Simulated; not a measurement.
# GdO (zincblende): one cell, many starting occupations (series 2), part 2 of 4

Aim: start the open shells of GdO (zincblende) from different occupation matrices at one fixed cell, and see in which states the SCF ends. Cell and atoms stay fixed. The cell was built by placing the elements on the sites of a structure type; the runs don't test whether it is the stable form.

DFT r²SCAN+U (U_eff = 2 eV on Gd f, around-mean-field double counting), plane waves, PAW, no spin–orbit coupling unless a run says so. The steps go on from the part before.

**3. Random orbitals: single harmonics, second filling**

input.yaml

```yaml
crystal:
  lattice:
    - [0.0, 2.7, 2.7]
    - [2.7, 0.0, 2.7]
    - [2.7, 2.7, 0.0]
  atoms:
    - { symbol: Gd, position: [0.0, 0.0, 0.0], spin: 5.0 }
    - { symbol: O, position: [0.25, 0.25, 0.25] }
basis:
  ecutwfc: 500
  ecutrho_ratio: 4
kpoints:
  mp_grid: { grid: [6, 6, 6] }
hamiltonian:
  xc: r2scan
  hubbard:
    sites:
      - { site: 0, l: f, u_eff: 2.0, starting_ns: [{ spin: up, occupation_matrix: s0up }, { spin: down, occupation_matrix: s0down }] }
    double_counting: amf
    occupation_matrices:
      s0up:
        matrix:
          - [0.97, 0.0, 0.0, 0.0, 0.0, 0.0, 0.0]
          - [0.0, 0.97, 0.0, 0.0, 0.0, 0.0, 0.0]
          - [0.0, 0.0, 0.97, 0.0, 0.0, 0.0, 0.0]
          - [0.0, 0.0, 0.0, 0.02, 0.0, 0.0, 0.0]
          - [0.0, 0.0, 0.0, 0.0, 0.97, 0.0, 0.0]
          - [0.0, 0.0, 0.0, 0.0, 0.0, 0.97, 0.0]
          - [0.0, 0.0, 0.0, 0.0, 0.0, 0.0, 0.97]
      s0down:
        matrix:
          - [0.02, 0.0, 0.0, 0.0, 0.0, 0.0, 0.0]
          - [0.0, 0.02, 0.0, 0.0, 0.0, 0.0, 0.0]
          - [0.0, 0.0, 0.02, 0.0, 0.0, 0.0, 0.0]
          - [0.0, 0.0, 0.0, 0.02, 0.0, 0.0, 0.0]
          - [0.0, 0.0, 0.0, 0.0, 0.97, 0.0, 0.0]
          - [0.0, 0.0, 0.0, 0.0, 0.0, 0.02, 0.0]
          - [0.0, 0.0, 0.0, 0.0, 0.0, 0.0, 0.02]
    ns_hold: until_converged
scf:
  occupations: { method: gaussian, width: 0.05 }
  lower_state_search: "off"
  max_iter: 150
output:
  forces: true
  stress: true
  eigenvalues: true
  populations: true
  hubbard: { sites: [{ site: 0, l: f }] }
magnetization:
  spin_polarized: true
```

The typed matrices put 0.97 on the chosen orbitals and 0.02 on the others, and are held until the SCF converges, then released.

Command:

```console
$ dft run input.yaml --threads 2 --pin off --max-ram 3072MiB --backend cpu --events-out ev --progress --plain --runs-dir out
```

The log of the run:

```text
Warning: crystal.symmetry: narrowed to the stabiliser of the occupation matrices — unitary ops 24 → 8; lowered by the specified shell (site 0, l: f); largest admitted image defect 1.3e-15, smallest excluded 9.5e-1 — at a splitting's scale: the group the occupation matrices' own texture admits
Warning: RAYON_NUM_THREADS=2 ignored (pool sized by the plan → 2); use --threads N
Gd: projections on atomic orbitals take those of the free atom [Kr 4d10] 4f7 5s2 5p6 5d1 6s2, of charge +0.00 (hamiltonian.pseudopotentials.projection_atoms); the dataset's partial waves leave at most 2.5e-4 of an orbital's norm unspanned inside its sphere
O: projections on atomic orbitals take those of the free atom [He] 2s2 2p4, of charge +0.00 (hamiltonian.pseudopotentials.projection_atoms); the dataset's partial waves leave at most 1.9e-8 of an orbital's norm unspanned inside its sphere
Engine: dft, x86_64-unknown-linux-gnu
Pseudopotentials: kind: paw
Pseudopotential: Gd, paw, valence charge 18, recommended cutoff 500 eV (meta_gga), Gd.paw
Pseudopotential: O, paw, valence charge 6, recommended cutoff 500 eV (meta_gga), O.paw
Functional definition: r2SCAN
  parameter k0 = 0.174
  parameter k1 = 0.065
  parameter a1 = 4.9479
  exchange = r2scan_x(k0 = k0, k1 = k1, a1 = a1)
  correlation = r2scan_c
Crystal: 2 atoms, lattice volume = 39.366 Å³
Basis set: ecut = 500 eV, 965 PW (Γ), exchange–correlation on 120×120×120 points (64 copies of the dense FFT grid, shifted against one another)
Bands: 19, of which v1, the nominal top of the filled ones, is band 12 counted from 1 (11 counted from 0)
Symmetry: 8 space group operations
k-points: 30 of 216 (time reversal used)
Non-local potential: Gd, projectors of the file, l = 0: 3, l = 1: 2, l = 2: 2, l = 3: 3
Non-local potential: O, projectors of the file, l = 0: 2, l = 1: 2, l = 2: 1
PAW form: soft (Blöchl's): semilocal exchange-correlation on the pseudo side does not see the compensation charge
PAW frozen core: Gd, regenerated for the run's functional (the file was generated under x = pbe(κ = 0.804, μ = 0.2195149727645171), c = pbe(β = 0.06672455060314922))
PAW frozen core: O, regenerated for the run's functional (the file was generated under x = pbe(κ = 0.804, μ = 0.2195149727645171), c = pbe(β = 0.06672455060314922))
PAW one-centre angular grid: Gd, 2702 points (default); XC on 224 Gauss nodes
PAW one-centre angular grid: O, 302 points (default); XC on 160 Gauss nodes
Initial density: superposition of atomic densities (chi_scale 0.1, normalization cell, long waves kept (reshape's long-wave potential 0.00 eV rms))
Starting moments: Σ|m| = 5 μB on 1 of 2 sites
Initial wavefunctions: pseudopotential atomic-orbital guess
Functional: x = r2scan, c = r2scan; τ floored in thin density (d = 2e-4 eV/Å³)
SCF iter   1: F=—  HF=-9913.580673 eV  |F-HF|=—  |Δ(HF+E_count)|=         —  Δρ=2.97e-1 (↑2.97e-1 ↓1.93e-1)  dr2=9.33e0  dr2_τ=2.27e-1  dr2_m=2.07e1  M=6.000 μB ∫|m|=6.171 μB  β_m=1.00  ethr=3.10e-3  ⟨swp⟩=5.2  Hψ=4584  notcnv=0
preconditioner: auto → none  [insulator: Δε(μ)=1.042 eV  Ē_g=12.033 eV  σ=0.050 eV  W_gap=1.00  n_scr=14 (ndim 8)  ℏωp=27.8 eV  f_vac=0.000  D(μ)=0.00/eV (n_scr^D=0)  ε∞_Penn≈6.3]
SCF iter   2: F=—  HF=-9908.737705 eV  |F-HF|=—  |Δ(HF+E_count)|=    4.84e0  Δρ=1.08e-1 (↑1.08e-1 ↓1.08e-1)  dr2=1.55e1  dr2_τ=1.30e-1  dr2_m=9.79e-2  M=5.710 μB ∫|m|=5.790 μB  β_m=0.30  ethr=3.10e-3  ⟨swp⟩=3.7  Hψ=3612  notcnv=0  defer=46  κ⁻¹=1.0e0(r=1)
preconditioner: auto → Kerker (q_TF=auto, 2.512 Å⁻¹)  [metal: Δε(μ)=0.006 eV  Ē_g=12.946 eV  σ=0.050 eV  W_gap=0.07  n_scr=14 (ndim 8)  ℏωp=27.8 eV  f_vac=0.000  D(μ)=3.59/eV (n_scr^D=58)]
spin=Collinear: Kerker preconditioning applied to the charge; magnetization (m = ρ↑ − ρ↓) channel mixes plain (no charge-response kernel on spin).
SCF iter   3: F=—  HF=-9911.919463 eV  |F-HF|=—  |Δ(HF+E_count)|=    3.18e0  Δρ=8.51e-2 (↑8.51e-2 ↓2.06e-2)  dr2=3.14e0  dr2_τ=4.66e-2  dr2_m=7.54e-1  M=6.009 μB ∫|m|=6.161 μB  β_m=1.00  ethr=3.10e-3  ⟨swp⟩=3.1  Hψ=3095  notcnv=0  defer=64  κ⁻¹=6.4e-3(r=2)
SCF iter   4: F=—  HF=-9913.509544 eV  |F-HF|=—  |Δ(HF+E_count)|=    1.59e0  Δρ=5.75e-2 (↑5.75e-2 ↓1.48e-2)  dr2=1.98e0  dr2_τ=7.65e-3  dr2_m=2.40e-1  M=6.009 μB ∫|m|=6.205 μB  β_m=1.00  ethr=3.10e-3  ⟨swp⟩=2.0  Hψ=1987  notcnv=0  defer=58  κ⁻¹=8.5e-5(r=3)
SCF iter   5: F=—  HF=-9915.188857 eV  |F-HF|=—  |Δ(HF+E_count)|=    1.68e0  Δρ=8.87e-2 (↑6.09e-2 ↓8.87e-2)  dr2=7.96e0  dr2_τ=1.01e-2  dr2_m=1.09e-1  M=6.000 μB ∫|m|=6.364 μB  β_m=1.00  ethr=3.10e-3  ⟨swp⟩=3.6  Hψ=3061  notcnv=0  defer=43  κ⁻¹=1.5e-5(r=4)
SCF iter   6: F=—  HF=-9915.677823 eV  |F-HF|=—  |Δ(HF+E_count)|=   4.89e-1  Δρ=8.00e-2 (↑5.99e-2 ↓8.00e-2)  dr2=7.11e0  dr2_τ=2.49e-2  dr2_m=3.89e-2  M=6.000 μB ∫|m|=6.567 μB  β_m=1.00  ethr=3.10e-3  ⟨swp⟩=2.1  Hψ=1985  notcnv=0  defer=40  κ⁻¹=8.8e-7(r=5)
SCF iter   7: F=—  HF=-9916.755722 eV  |F-HF|=—  |Δ(HF+E_count)|=    1.08e0  Δρ=1.01e-1 (↑1.01e-1 ↓8.35e-2)  dr2=1.22e1  dr2_τ=2.63e-2  dr2_m=3.55e-2  M=6.000 μB ∫|m|=6.475 μB  β_m=0.30  ethr=3.10e-3  ⟨swp⟩=2.8  Hψ=1888  notcnv=0  defer=40  κ⁻¹=8.7e-7(r=6)
SCF iter   8: F=—  HF=-9916.900612 eV  |F-HF|=—  |Δ(HF+E_count)|=   1.45e-1  Δρ=8.90e-2 (↑8.90e-2 ↓8.47e-2)  dr2=1.10e1  dr2_τ=3.96e-2  dr2_m=7.66e-3  M=6.000 μB ∫|m|=6.530 μB  β_m=0.30  ethr=3.10e-3  ⟨swp⟩=2.1  Hψ=1463  notcnv=0  defer=37  κ⁻¹=1.7e-7(r=7)
SCF iter   9: F=—  HF=-9916.386168 eV  |F-HF|=—  |Δ(HF+E_count)|=   5.14e-1  Δρ=7.75e-2 (↑3.13e-2 ↓7.75e-2)  dr2=2.93e0  dr2_τ=3.42e-2  dr2_m=5.39e-1  M=6.683 μB ∫|m|=6.974 μB  β_m=1.00  ethr=3.10e-3  ⟨swp⟩=2.8  Hψ=2372  notcnv=0  defer=35  κ⁻¹=1.6e-7(r=8)
SCF iter  10: F=—  HF=-9916.234274 eV  |F-HF|=—  |Δ(HF+E_count)|=   1.52e-1  Δρ=4.89e-2 (↑4.07e-2 ↓4.89e-2)  dr2=2.88e0  dr2_τ=1.20e-2  dr2_m=1.86e-2  M=6.991 μB ∫|m|=7.139 μB  β_m=1.00  ethr=3.10e-3  ⟨swp⟩=2.1  Hψ=1734  notcnv=0  defer=35  κ⁻¹=1.5e-7(r=8)
[... 8 lines left out ...]
spin-set hold released at iteration 17 (site moments' squared step at or under half its running peak, from the soft ceiling on): the magnetisation degrees of freedom join the quasi-Newton model from the next iteration; the mixer history was flushed
[... 20 lines left out ...]
SCF iter  37: F=-9917.990494 eV  HF=-9917.993216 eV  |F-HF|=2.72e-3  |Δ(HF+E_count)|=   3.94e-3  Δρ=1.83e-3 (↑9.03e-4 ↓1.83e-3)  dr2=3.72e-3  dr2_τ=1.86e-5  dr2_m=2.35e-4  M=7.918 μB ∫|m|=7.920 μB  β_m=1.20  ethr=5.71e-12  ⟨swp⟩=7.5  Hψ=5487  notcnv=0  defer=47  κ⁻¹=1.7e-3(r=5)
SCF iter  38: F=-9917.990916 eV  HF=-9917.991500 eV  |F-HF|=5.85e-4  |Δ(HF+E_count)|=   1.72e-3  Δρ=1.51e-3 (↑1.20e-3 ↓1.51e-3)  dr2=1.23e-3  dr2_τ=1.86e-5  dr2_m=4.94e-4  M=7.917 μB ∫|m|=7.919 μB  β_m=1.20  ethr=5.71e-12  ⟨swp⟩=6.6  Hψ=4686  notcnv=0  defer=48  κ⁻¹=2.3e-4(r=6)
SCF iter  39: F=-9917.991710 eV  HF=-9917.991929 eV  |F-HF|=2.19e-4  |Δ(HF+E_count)|=   4.28e-4  Δρ=4.91e-4 (↑4.12e-4 ↓4.91e-4)  dr2=3.30e-4  dr2_τ=2.49e-6  dr2_m=2.40e-5  M=7.919 μB ∫|m|=7.921 μB  β_m=1.20  ethr=5.71e-12  ⟨swp⟩=6.6  Hψ=4785  notcnv=0  defer=48  κ⁻¹=2.2e-4(r=7)
SCF iter  40: F=-9917.991798 eV  HF=-9917.991906 eV  |F-HF|=1.08e-4  |Δ(HF+E_count)|=   2.27e-5  Δρ=7.78e-4 (↑2.64e-4 ↓7.78e-4)  dr2=2.59e-4  dr2_τ=1.50e-6  dr2_m=3.97e-5  M=7.920 μB ∫|m|=7.922 μB  β_m=1.20  ethr=5.71e-12  ⟨swp⟩=6.4  Hψ=4693  notcnv=0  defer=48  κ⁻¹=6.6e-5(r=8)
SCF iter  41: F=-9917.991740 eV  HF=-9917.991947 eV  |F-HF|=2.07e-4  |Δ(HF+E_count)|=   4.06e-5  Δρ=7.90e-4 (↑2.25e-4 ↓7.90e-4)  dr2=2.40e-4  dr2_τ=1.03e-6  dr2_m=6.08e-5  M=7.920 μB ∫|m|=7.921 μB  β_m=1.20  ethr=5.71e-12  ⟨swp⟩=4.6  Hψ=3532  notcnv=0  defer=48  κ⁻¹=2.4e-5(r=8)
SCF iter  42: F=-9917.991872 eV  HF=-9917.991862 eV  |F-HF|=1.00e-5  |Δ(HF+E_count)|=   8.46e-5  Δρ=8.87e-5 (↑8.87e-5 ↓8.23e-5)  dr2=3.71e-6  dr2_τ=1.04e-7  dr2_m=1.31e-6  M=7.919 μB ∫|m|=7.921 μB  β_m=1.20  ethr=5.71e-12  ⟨swp⟩=6.1  Hψ=4236  notcnv=0  defer=48  κ⁻¹=3.0e-6(r=8)
SCF iter  43: F=-9917.991875 eV  HF=-9917.991869 eV  |F-HF|=5.40e-6  |Δ(HF+E_count)|=   7.00e-6  Δρ=3.82e-5 (↑3.82e-5 ↓3.76e-5)  dr2=1.46e-6  dr2_τ=3.83e-8  dr2_m=3.64e-8  M=7.919 μB ∫|m|=7.921 μB  β_m=1.20  ethr=5.71e-12  ⟨swp⟩=5.0  Hψ=3285  notcnv=0  defer=48  κ⁻¹=4.7e-5(r=8)
SCF iter  44: F=-9917.991875 eV  HF=-9917.991875 eV  |F-HF|=3.01e-7  |Δ(HF+E_count)|=   5.95e-6  Δρ=2.19e-5 (↑2.19e-5 ↓1.65e-5)  dr2=4.19e-7  dr2_τ=7.03e-9  dr2_m=2.75e-8  M=7.919 μB ∫|m|=7.921 μB  β_m=1.20  ethr=5.71e-12  ⟨swp⟩=4.4  Hψ=3177  notcnv=0  defer=48  κ⁻¹=3.8e-5(r=8)
SCF iter  45: F=-9917.991875 eV  HF=-9917.991875 eV  |F-HF|=4.64e-8  |Δ(HF+E_count)|=   2.63e-7  Δρ=2.10e-5 (↑2.10e-5 ↓1.70e-5)  dr2=1.94e-7  dr2_τ=4.32e-9  dr2_m=8.93e-8  M=7.919 μB ∫|m|=7.921 μB  β_m=1.20  ethr=5.71e-12  ⟨swp⟩=3.4  Hψ=2687  notcnv=0  defer=48  κ⁻¹=3.0e-5(r=8)
SCF iter  46: F=-9917.991875 eV  HF=-9917.991875 eV  |F-HF|=3.21e-9  |Δ(HF+E_count)|=   1.51e-7  Δρ=6.07e-6 (↑6.07e-6 ↓5.73e-6)  dr2=5.56e-8  dr2_τ=3.73e-10  dr2_m=2.14e-9  M=7.919 μB ∫|m|=7.921 μB  ethr=5.71e-12  ⟨swp⟩=4.5  Hψ=5168  notcnv=0
WARN: hamiltonian.hubbard: on 2 of 2 specified blocks the occupation matrix of this SCF's result fails the test of the specified filling. At site 0 ↑ (sites count from 0 in the list of atoms of the cell that this SCF solves) the least filled combination of the orbitals specified full has occupation 0.997, and the fullest combination of the orbitals specified empty has occupation 0.999; the filling counts as kept where the first is at least 0.75 and exceeds the second by more than 0.25. The same holds at site 0 ↓. The state of this SCF's result may not hold the specified filling, though these bounds can also misjudge a state that does. This warning does not say which state is lower in energy, or whether the specified filling is a self-consistent state at all; see hamiltonian.hubbard.sites[].starting_ns, Limitations, and scf.initial_density.shell_occupations in the input reference
SCF 1 converged in 46 iterations: F = -9917.991875 eV  dr2 = 5.56e-8
this state was not tested for a lower state beside it, because the mixer in use, unlike msr1, does not test its closes by its own steps (another_mixer; see scf.mixing.algorithm and scf.lower_state_search)
SCF converged after 46 iterations
Magnetization: 7.9194 μB (15.9597 up, 8.0403 down)
Absolute magnetization: 7.9211 μB (∫|ρ↑−ρ↓|, with the PAW one-centre terms)
Spin contamination: 0.0120 ħ² per cell (⟨S²⟩ above its minimum at these occupations)
Per-site moments (μB) at R_I (Å): [(7.023012621346961, 0.9645357934649187), (0.0367170381694184, 0.9645357934649187)]
Free energy (F): -9917.991875 eV
Harris-Foulkes:  -9917.991875 eV  (|F-HF|=3.21e-9)
Internal energy: -9917.990383 eV  (E = F + TS)
E sigma→0 (E₀):  -9917.991129 eV
Entropy (-TS):   -0.001492 eV (-0.746 meV/atom)
Fermi energy:    12.288352 eV
--- Per-component energies (eV) ---
  E_band       = -46.139233
  E_kinetic    = 579.832737
  E_local      = -2482.410115  (includes V_loc(G=0)·N_el)
  E_nonlocal   = 331.533579
  E_hartree    = 1012.366953
  E_xc         = -300.462325
  E_vxc        = -390.721282  (∫ρ·V_xc dr)
  E_hubbard    = -0.000158  (on-site DFT+U / exact-exchange correction)
  E_vhub       = -0.000317  (the Hubbard potential's part of the band-sum identity)
  E_paw        = -6627.527993  (= ΣΔE_a)
  E_vpaw       = -131.335757  (= ΣTr[D̂ρ^β])
  E_aug_tail   = 0.001043  (compensation charges beyond the density's cutoff)
  E_vtau       = 22.222838  (kinetic-family band-sum trace: ∫τ·v_τ [+ j·A + Jᵃ·Aᵃ] dr)
  E_ewald      = -2431.631488
  E_core_change = 0.307384  (= ΣΔE_core)
  E_smearing   = -0.001492  (= −TS)
  E_closure    = 0.000000  (closes the sum)
  Σ components = -9917.991875   (vs F -9917.991875, Δ=0.00e0)
DFT+U double counting: amf (around mean field; hamiltonian.hubbard.double_counting)
--- Specified on-site occupations, and those of the state reported ---
  electrons in the specified blocks: 6.9300 specified, 7.0403 found
  site 0 (l=f) ↑: largest change of an orbital's occupation 0.9794; electrons 5.8400 specified, 6.9924 found; spectral distance 0.9799
  site 0 (l=f) ↓: largest change of an orbital's occupation 0.9517; electrons 1.0900 specified, 0.0479 found; spectral distance 0.9524
--- Forces (eV/Å), atoms counted from 1 ---
  atom   1  Gd     0.00000000    -0.00000000     0.00000000
  atom   2  O     -0.00000000    -0.00000000     0.00000000
  max |Σ_I F_I| component: 1.11e-16 eV/Å
--- Stress (GPa, compression-positive) ---
       -2.301237      -0.000000       0.000000
        0.000000      -2.301237       0.000000
        0.000000       0.000000      -2.301237
  P = ⅓ Tr σ = -2.3012 GPa (-23.012 kbar)
--- Band table (eV; the first three rows and the last of 60) ---
  k-point 0 ↑: bands = ["-35.1276", "-11.6892", "-11.6892", "-11.6892", "-8.2519", "5.9792", "5.9792", "5.9792", "6.4428", "6.5728", "6.5728", "6.5730", "6.9649", "6.9649", "6.9649", "10.0079", "15.1321", "15.1321", "16.9751"]
  k-point 1 ↑: bands = ["-35.1180", "-11.9561", "-11.7083", "-11.7083", "-8.0123", "5.9337", "6.0282", "6.0282", "6.4818", "6.5472", "6.5473", "6.5736", "6.7946", "7.0618", "7.0618", "10.9961", "14.7353", "14.7353", "16.4137"]
  k-point 2 ↑: bands = ["-35.0988", "-12.3998", "-11.7460", "-11.7460", "-7.6422", "6.0687", "6.1187", "6.1188", "6.5299", "6.5330", "6.5331", "6.5749", "6.7721", "7.1883", "7.1883", "12.2659", "14.6649", "14.6649", "15.8037"]
  k-point 29 ↓: bands = ["-31.2767", "-10.7455", "-9.1724", "-9.1724", "-6.3259", "6.1662", "7.7766", "7.7766", "13.3690", "13.3768", "13.6397", "13.6978", "13.6978", "13.8510", "13.8510", "14.0906", "14.8013", "18.0964", "18.8752"]
Occupation matrices written to <dir>
--- Löwdin populations: 2 sites ---
  site symbol       q [e]    m [muB]
     0     Gd     17.2187     7.7992
     1      O      6.6742     0.0512
  spilling = 0.004462 (of n_electrons = 24.000000)
--- Occupation matrices: 1 shell (run DFT+U table (all-electron-ortho-atomic); ε = 1.62e-2) ---
  Gd0 f_4F: site group Td (-43m)
  Gd0 f_4F up     Tr n = 6.9924  λ = 0.997 0.999 0.999 0.999 0.999 0.999 0.999  [7× z3 0.14 (T1 0.43) T1(0.43)]
  Gd0 f_4F dn     Tr n = 0.0479  λ = 0.004 0.004 0.004 0.006 0.006 0.006 0.018  [7× z3 0.14 (T1 0.43) T1(0.43)]
  specified occupation → Gd0 f_4F up: matrix, ‖Δ‖_F = 0.9820, Tr Δ = -1.1524, displaced = 0.5762, d_λ = 0.9799; orbital distance = 0.9258
  specified occupation → Gd0 f_4F dn: matrix, ‖Δ‖_F = 0.9524, Tr Δ = +1.0421, displaced = 0.5210, d_λ = 0.9524; orbital distance = 0.9258
  Tr n, λ and their labels are of the run-group-symmetrised matrices; stabiliser: 24 of 48 elements of G0×{1,Θ} (closed), max defect 2.6e-8 at τ = 3.4e-3
```

Run time: 44 s. Hardware: 2 threads of Intel Xeon Platinum 8259CL at 2.50GHz (Skylake/Cascade Lake), shared host; peak memory 0.56 GiB.

End state: no gap, pressure -2.3 GPa, moments in spheres Gd 7.02 μB, largest force component 0.00 eV/Å, 8 symmetry operations imposed. The program reports that the typed filling wasn't kept.

How the shells are filled (orbitals counted by the eigenvalues of the occupation matrices):

| shell | channel | electrons | over 0.8 | 0.2 to 0.8 | under 0.2 |
| --- | --- | --- | --- | --- | --- |
| Gd 4f (atom 1) | up | 6.99 | 7 | 0 | 0 |
| Gd 4f (atom 1) | down | 0.05 | 0 | 0 | 7 |

(Part 2 of 4 ends here.)
